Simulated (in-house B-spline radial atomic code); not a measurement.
**Gd¹²⁺: excited configurations in jj coupling**

Wanted: excitation energies of Gd¹²⁺ as differences of total energies (ΔSCF).

Method: Dirac-Hartree-Fock, average of configuration, Fermi nucleus, basis-set limit. Code: in-house B-spline radial atomic code version 1.

### 1 Starting point

* element: gadolinium (Z = 64)
* charge: +12
* electrons: 52
* configuration: 1s2 2s2 2p6 3s2 3p6 3d10 4s2 4p6 4d10 4f-4 5s2
* Hamiltonian: Dirac-Coulomb
* nucleus: Fermi, rms radius 5.157 fm

In configurations, a minus sign after the shell means j = l − 1/2 and a plus sign j = l + 1/2; the count of electrons follows.

Settings, as recorded:

```ini
Z = 64
electrons = 52.0
configuration = 1s2 2s2 2p6 3s2 3p6 3d10 4s2 4p6 4d10 4f-4 5s2
hamiltonian = dirac
method = hf
spin_polarised = False
nucleus = fermi
rms_radius = 5.1569
mass_number = 158
atomic_mass = 157.9241112
speed_of_light = 137.035999084
```

This reference run was done before. Its total energy is -11233.247269 hartree, and its levels are (the highest eight at most):

| orbital | occupation | energy (eV) | <r> (bohr) |
| --- | --- | --- | --- |
| 3d5/2 | 6 | -1451.55 | 0.2221 |
| 4s1/2 | 2 | -631.79 | 0.5469 |
| 4p1/2 | 2 | -555.59 | 0.5588 |
| 4p3/2 | 4 | -518.18 | 0.5845 |
| 4d3/2 | 4 | -393.45 | 0.6097 |
| 4d5/2 | 6 | -379.26 | 0.6197 |
| 5s1/2 | 2 | -238.05 | 1.157 |
| 4f5/2 | 4 | -235.38 | 0.6761 |

### 2 Configuration 1s2 2s2 2p6 3s2 3p6 3d10 4s2 4p6 4d-3 4d+6 4f-3 4f+1 5s2 7f+1

Changes to the settings of step 1:

```diff
@@ -2,3 +2,3 @@
 electrons = 52.0
-configuration = 1s2 2s2 2p6 3s2 3p6 3d10 4s2 4p6 4d10 4f-4 5s2
+configuration = 1s2 2s2 2p6 3s2 3p6 3d10 4s2 4p6 4d-3 4d+6 4f-3 4f+1 5s2 7f+1
 hamiltonian = dirac
```

The program writes no log. Results of the run, from its result record (rounded, main fields):

```text
{
  "status": "converged",
  "scf [iteration, energy, orbital gradient]": [
    [1, -11158.6501343, 2.31],
    [2, -11209.2540201, 0.977],
    [3, -11219.8044007, 0.317],
    [4, -11220.8642799, 0.106],
    [5, -11220.9528404, 0.0377],
    [6, -11220.9733848, 0.0063],
    [7, -11220.9735543, 0.00352],
    [8, -11220.9735581, 0.00237],
    [9, -11220.9735617, 0.00128],
    [10, -11220.9735626, 3.38e-05],
    [11, -11220.9735626, 1.97e-05],
    [12, -11220.9735626, 7.86e-07],
    [13, -11220.9735626, 2.53e-07]
  ],
  "energy [hartree]": {"total": -11220.9735626, "kinetic": 12238.0358085, "nuclear": -27090.2920603, "coulomb": 3864.38166974, "exact_exchange": -233.098980626},
  "breit [hartree]": {"gaunt": 11.57561, "retardation": -1.215662, "frequency_dependence": -0.1574316},
  "qed [hartree]": {"self_energy": 8.12758, "uehling": -1.311626, "wichmann_kroll": 0.04141802},
  "recoil [hartree]": 0.02522522,
  "total_with_corrections [hartree]": -11203.8884464,
  "orbitals [hartree, bohr; first row names the columns]": [
    ["name", "occ", "eps", "<r>"],
    ["1s1/2", 2.0, -1866.9964, 0.021903],
    ["2s1/2", 2.0, -320.58469, 0.092657],
    ["2p1/2", 2.0, -304.13162, 0.077542],
    ["2p3/2", 4.0, -278.51456, 0.084342],
    ["3s1/2", 2.0, -80.297642, 0.2429],
    ["3p1/2", 2.0, -73.17813, 0.23303],
    ["3p3/2", 4.0, -67.778474, 0.2457],
    ["3d3/2", 4.0, -55.677473, 0.21861],
    ["3d5/2", 6.0, -54.496603, 0.22196],
    ["4s1/2", 2.0, -24.142742, 0.54425],
    ["4p1/2", 2.0, -21.203685, 0.5555],
    ["4p3/2", 4.0, -19.980404, 0.58056],
    ["4d3/2", 3.0, -15.290107, 0.60288],
    ["4d5/2", 6.0, -14.903321, 0.61237],
    ["4f5/2", 3.0, -9.4484964, 0.65764],
    ["4f7/2", 1.0, -9.4065326, 0.66992],
    ["5s1/2", 2.0, -9.3269066, 1.1323],
    ["7f7/2", 1.0, -2.1417792, 4.1873]
  ],
  "sum_r [bohr^k]": {"-1": 423.298, "1": 23.96162, "2": 32.68567},
  "energy_minus_base [hartree]": 12.2737063,
  "energy_minus_base_with_corrections [hartree]": 12.2633158
}
```

It took 1.6 s on 1 thread, shared host.

energy_minus_base is the energy less that of the reference run.

Radial density 4πr²n(r) and radial functions P(r) = rR(r):

| r (bohr) | 4πr²n | 4d5/2 | 4f7/2 | 7f7/2 |
| --- | --- | --- | --- | --- |
| 0.00245 | 16.94 | 0.0001 | 0.0000 | 0.0000 |
| 0.00387 | 31.72 | 0.0003 | 0.0000 | 0.0000 |
| 0.00612 | 53.54 | 0.0011 | 0.0000 | 0.0000 |
| 0.00967 | 76.84 | 0.0040 | 0.0000 | 0.0000 |
| 0.0153 | 87.53 | 0.0140 | 0.0002 | 0.0000 |
| 0.0242 | 79.40 | 0.0455 | 0.0009 | 0.0002 |
| 0.0382 | 83.05 | 0.1329 | 0.0047 | 0.0010 |
| 0.0604 | 111.0 | 0.3325 | 0.0213 | 0.0045 |
| 0.0954 | 96.24 | 0.6468 | 0.0835 | 0.0174 |
| 0.151 | 91.31 | 0.8152 | 0.2681 | 0.0550 |
| 0.238 | 84.49 | 0.2809 | 0.6514 | 0.1263 |
| 0.377 | 40.28 | -0.9239 | 1.1300 | 0.1799 |
| 0.595 | 42.73 | -1.4178 | 1.2525 | 0.0542 |
| 0.941 | 11.80 | -0.7154 | 0.7801 | -0.3025 |
| 1.49 | 1.620 | -0.1098 | 0.2127 | -0.2654 |
| 2.35 | 0.2144 | -0.0031 | 0.0522 | 0.4353 |
| 3.71 | 0.1270 | 0.0000 | -0.0266 | -0.3554 |
| 5.87 | 0.1503 | 0.0000 | -0.0290 | -0.3866 |
| 9.27 | 0.0001279 | 0.0000 | -0.0008 | -0.0113 |
| 14.7 | 2.693e-10 | 0.0000 | 0.0000 | 0.0000 |

Clear maxima of the radial density (full grid of the record): 0.015, 0.060, 0.19, 0.47, 4.7 bohr.

### 3 Run with 1s2 2s2 2p6 3s2 3p6 3d10 4s2 4p6 4d10 4f+3 5s2 7g+1

Changes to the settings of step 2:

```diff
@@ -2,3 +2,3 @@
 electrons = 52.0
-configuration = 1s2 2s2 2p6 3s2 3p6 3d10 4s2 4p6 4d-3 4d+6 4f-3 4f+1 5s2 7f+1
+configuration = 1s2 2s2 2p6 3s2 3p6 3d10 4s2 4p6 4d10 4f+3 5s2 7g+1
 hamiltonian = dirac
```

From the record:

```text
{
  "status": "converged",
  "scf [iteration, energy, orbital gradient]": [
    [1, -11166.4517975, 2.28],
    [2, -11215.9894449, 0.928],
    [3, -11225.2563695, 0.306],
    [4, -11226.2353882, 0.105],
    [5, -11226.3229918, 0.0363],
    [6, -11226.3400926, 0.00217],
    [7, -11226.3401302, 0.000319],
    [8, -11226.3401307, 2.32e-05],
    [9, -11226.3401307, 7.67e-07],
    [10, -11226.3401307, 2.86e-08]
  ],
  "energy [hartree]": {"total": -11226.3401307, "kinetic": 12243.6630065, "nuclear": -27103.6887712, "coulomb": 3868.55780678, "exact_exchange": -234.872172771},
  "breit [hartree]": {"gaunt": 11.58483, "retardation": -1.217341, "frequency_dependence": -0.1573547},
  "qed [hartree]": {"self_energy": 8.127252, "uehling": -1.311554, "wichmann_kroll": 0.04141575},
  "recoil [hartree]": 0.02523065,
  "total_with_corrections [hartree]": -11209.2476516,
  "orbitals [hartree, bohr; first row names the columns]": [
    ["name", "occ", "eps", "<r>"],
    ["1s1/2", 2.0, -1866.7818, 0.021903],
    ["2s1/2", 2.0, -320.41783, 0.09267],
    ["2p1/2", 2.0, -303.96884, 0.077556],
    ["2p3/2", 4.0, -278.33256, 0.084356],
    ["3s1/2", 2.0, -80.262622, 0.24298],
    ["3p1/2", 2.0, -73.09608, 0.23302],
    ["3p3/2", 4.0, -67.763528, 0.24587],
    ["3d3/2", 4.0, -55.571034, 0.21803],
    ["3d5/2", 6.0, -54.485334, 0.2223],
    ["4s1/2", 2.0, -24.165115, 0.54434],
    ["4p1/2", 2.0, -21.208284, 0.55549],
    ["4p3/2", 4.0, -20.028765, 0.58066],
    ["4d3/2", 4.0, -15.069952, 0.6042],
    ["4d5/2", 6.0, -14.99973, 0.61232],
    ["4f7/2", 3.0, -9.4761764, 0.66102],
    ["5s1/2", 2.0, -9.3363221, 1.133],
    ["7g9/2", 1.0, -1.7783786, 4.6695]
  ],
  "sum_r [bohr^k]": {"-1": 423.5073, "1": 24.39471, "2": 37.57603},
  "energy_minus_base [hartree]": 6.90713822,
  "energy_minus_base_with_corrections [hartree]": 6.90411057
}
```

Run time: 1.2 s. Hardware: 1 thread, shared host.

### 4 Run with 1s2 2s2 2p6 3s2 3p6 3d10 4s2 4p6 4d10 4f-3 5s2 7d-1

Changes to the settings of step 3:

```diff
@@ -2,3 +2,3 @@
 electrons = 52.0
-configuration = 1s2 2s2 2p6 3s2 3p6 3d10 4s2 4p6 4d10 4f+3 5s2 7g+1
+configuration = 1s2 2s2 2p6 3s2 3p6 3d10 4s2 4p6 4d10 4f-3 5s2 7d-1
 hamiltonian = dirac
```

From the record:

```text
{
  "status": "converged",
  "scf [iteration, energy, orbital gradient]": [
    [1, -11167.522507, 2.27],
    [2, -11216.8307557, 0.931],
    [3, -11226.1496466, 0.306],
    [4, -11227.1294814, 0.105],
    [5, -11227.2170146, 0.0358],
    [6, -11227.2340585, 0.00204],
    [7, -11227.2340924, 0.000312],
    [8, -11227.2340928, 2.28e-05],
    [9, -11227.2340928, 8.61e-07],
    [10, -11227.2340928, 4.94e-08]
  ],
  "energy [hartree]": {"total": -11227.2340928, "kinetic": 12244.7646242, "nuclear": -27109.7767204, "coulomb": 3872.92758463, "exact_exchange": -235.149581314},
  "breit [hartree]": {"gaunt": 11.59239, "retardation": -1.217416, "frequency_dependence": -0.1573195},
  "qed [hartree]": {"self_energy": 8.126668, "uehling": -1.31154, "wichmann_kroll": 0.04141529},
  "recoil [hartree]": 0.02523042,
  "total_with_corrections [hartree]": -11210.134663,
  "orbitals [hartree, bohr; first row names the columns]": [
    ["name", "occ", "eps", "<r>"],
    ["1s1/2", 2.0, -1866.6855, 0.021903],
    ["2s1/2", 2.0, -320.32071, 0.09267],
    ["2p1/2", 2.0, -303.87353, 0.077557],
    ["2p3/2", 4.0, -278.23422, 0.084356],
    ["3s1/2", 2.0, -80.17299, 0.243],
    ["3p1/2", 2.0, -73.05953, 0.23319],
    ["3p3/2", 4.0, -67.64429, 0.2458],
    ["3d3/2", 4.0, -55.574266, 0.21845],
    ["3d5/2", 6.0, -54.330262, 0.22205],
    ["4s1/2", 2.0, -24.095298, 0.54452],
    ["4p1/2", 2.0, -21.261551, 0.55571],
    ["4p3/2", 4.0, -19.901339, 0.58095],
    ["4d3/2", 4.0, -15.238133, 0.60366],
    ["4d5/2", 6.0, -14.778078, 0.61333],
    ["4f5/2", 3.0, -9.4622557, 0.6573],
    ["5s1/2", 2.0, -9.2830222, 1.1334],
    ["7d3/2", 1.0, -2.5460826, 3.6423]
  ],
  "sum_r [bohr^k]": {"-1": 423.6024, "1": 23.3632, "2": 27.55452},
  "energy_minus_base [hartree]": 6.01317606,
  "energy_minus_base_with_corrections [hartree]": 6.01709918
}
```

Wall time 1.1 s (1 thread, shared host).

### 5 Run with 1s2 2s2 2p6 3s2 3p6 3d10 4s2 4p6 4d10 4f-1 4f+2 5s2 6f-1

Changes to the settings of step 4:

```diff
@@ -2,3 +2,3 @@
 electrons = 52.0
-configuration = 1s2 2s2 2p6 3s2 3p6 3d10 4s2 4p6 4d10 4f-3 5s2 7d-1
+configuration = 1s2 2s2 2p6 3s2 3p6 3d10 4s2 4p6 4d10 4f-1 4f+2 5s2 6f-1
 hamiltonian = dirac
```

From the record:

```text
{
  "status": "converged",
  "scf [iteration, energy, orbital gradient]": [
    [1, -11167.8508044, 2.28],
    [2, -11217.1578952, 0.924],
    [3, -11226.4957614, 0.304],
    [4, -11227.4337542, 0.104],
    [5, -11227.5169466, 0.0348],
    [6, -11227.5379928, 0.0058],
    [7, -11227.5380715, 0.00733],
    [8, -11227.5380753, 0.0054],
    [9, -11227.5380977, 0.0024],
    [10, -11227.538105, 1.74e-05],
    [11, -11227.538105, 1.39e-05],
    [12, -11227.538105, 2.34e-06],
    [13, -11227.538105, 5.53e-07]
  ],
  "energy [hartree]": {"total": -11227.538105, "kinetic": 12244.9010658, "nuclear": -27114.4087982, "coulomb": 3876.4352135, "exact_exchange": -234.465586124},
  "breit [hartree]": {"gaunt": 11.58654, "retardation": -1.217329, "frequency_dependence": -0.1573385},
  "qed [hartree]": {"self_energy": 8.126964, "uehling": -1.311539, "wichmann_kroll": 0.04141527},
  "recoil [hartree]": 0.02523141,
  "total_with_corrections [hartree]": -11210.444162,
  "orbitals [hartree, bohr; first row names the columns]": [
    ["name", "occ", "eps", "<r>"],
    ["1s1/2", 2.0, -1866.6131, 0.021903],
    ["2s1/2", 2.0, -320.24545, 0.092669],
    ["2p1/2", 2.0, -303.79756, 0.077556],
    ["2p3/2", 4.0, -278.16033, 0.084355],
    ["3s1/2", 2.0, -80.089816, 0.24299],
    ["3p1/2", 2.0, -72.942336, 0.23309],
    ["3p3/2", 4.0, -67.580694, 0.24585],
    ["3d3/2", 4.0, -55.431529, 0.21819],
    ["3d5/2", 6.0, -54.290116, 0.22222],
    ["4s1/2", 2.0, -24.01077, 0.54455],
    ["4p1/2", 2.0, -21.096107, 0.55573],
    ["4p3/2", 4.0, -19.856479, 0.58095],
    ["4d3/2", 4.0, -14.99815, 0.60434],
    ["4d5/2", 6.0, -14.796797, 0.61298],
    ["4f5/2", 1.0, -9.2447551, 0.66541],
    ["4f7/2", 2.0, -9.3072094, 0.66265],
    ["5s1/2", 2.0, -9.205659, 1.1344],
    ["6f5/2", 1.0, -3.07744, 2.827]
  ],
  "sum_r [bohr^k]": {"-1": 423.6748, "1": 22.56958, "2": 21.84036},
  "energy_minus_base [hartree]": 5.70916388,
  "energy_minus_base_with_corrections [hartree]": 5.70760022
}
```

Wall time 1.6 s (1 thread, shared host).

### 6 All configurations in order

| net move | configuration | energy above the reference (eV) | with Breit, QED, recoil (eV) | largest <r> (bohr) |
| --- | --- | --- | --- | --- |
| 3×4f5/2 → 2×4f7/2, 6f5/2 | 1s2 2s2 2p6 3s2 3p6 3d10 4s2 4p6 4d10 4f-1 4f+2 5s2 6f-1 | 155.35 | 155.31 | 2.83 |
| 4f5/2 → 7d3/2 | 1s2 2s2 2p6 3s2 3p6 3d10 4s2 4p6 4d10 4f-3 5s2 7d-1 | 163.63 | 163.73 | 3.64 |
| 4×4f5/2 → 3×4f7/2, 7g9/2 | 1s2 2s2 2p6 3s2 3p6 3d10 4s2 4p6 4d10 4f+3 5s2 7g+1 | 187.95 | 187.87 | 4.67 |
| 4d3/2, 4f5/2 → 4f7/2, 7f7/2 | 1s2 2s2 2p6 3s2 3p6 3d10 4s2 4p6 4d-3 4d+6 4f-3 4f+1 5s2 7f+1 | 333.98 | 333.70 | 4.19 |

At the bottom stands 3×4f5/2 → 2×4f7/2, 6f5/2 (155.35 eV), at the top 4d3/2, 4f5/2 → 4f7/2, 7f7/2 (333.98 eV). 1 of them lies more than 2 % above the ionisation threshold that Koopmans' theorem gives (235.38 eV), where such states can decay by emitting an electron. Two partly filled shells share a symmetry and can mix in the average, which may lower the energy, for: 3×4f5/2 → 2×4f7/2, 6f5/2; 4d3/2, 4f5/2 → 4f7/2, 7f7/2. These are averages over configurations, without correlation, not spectroscopic levels.
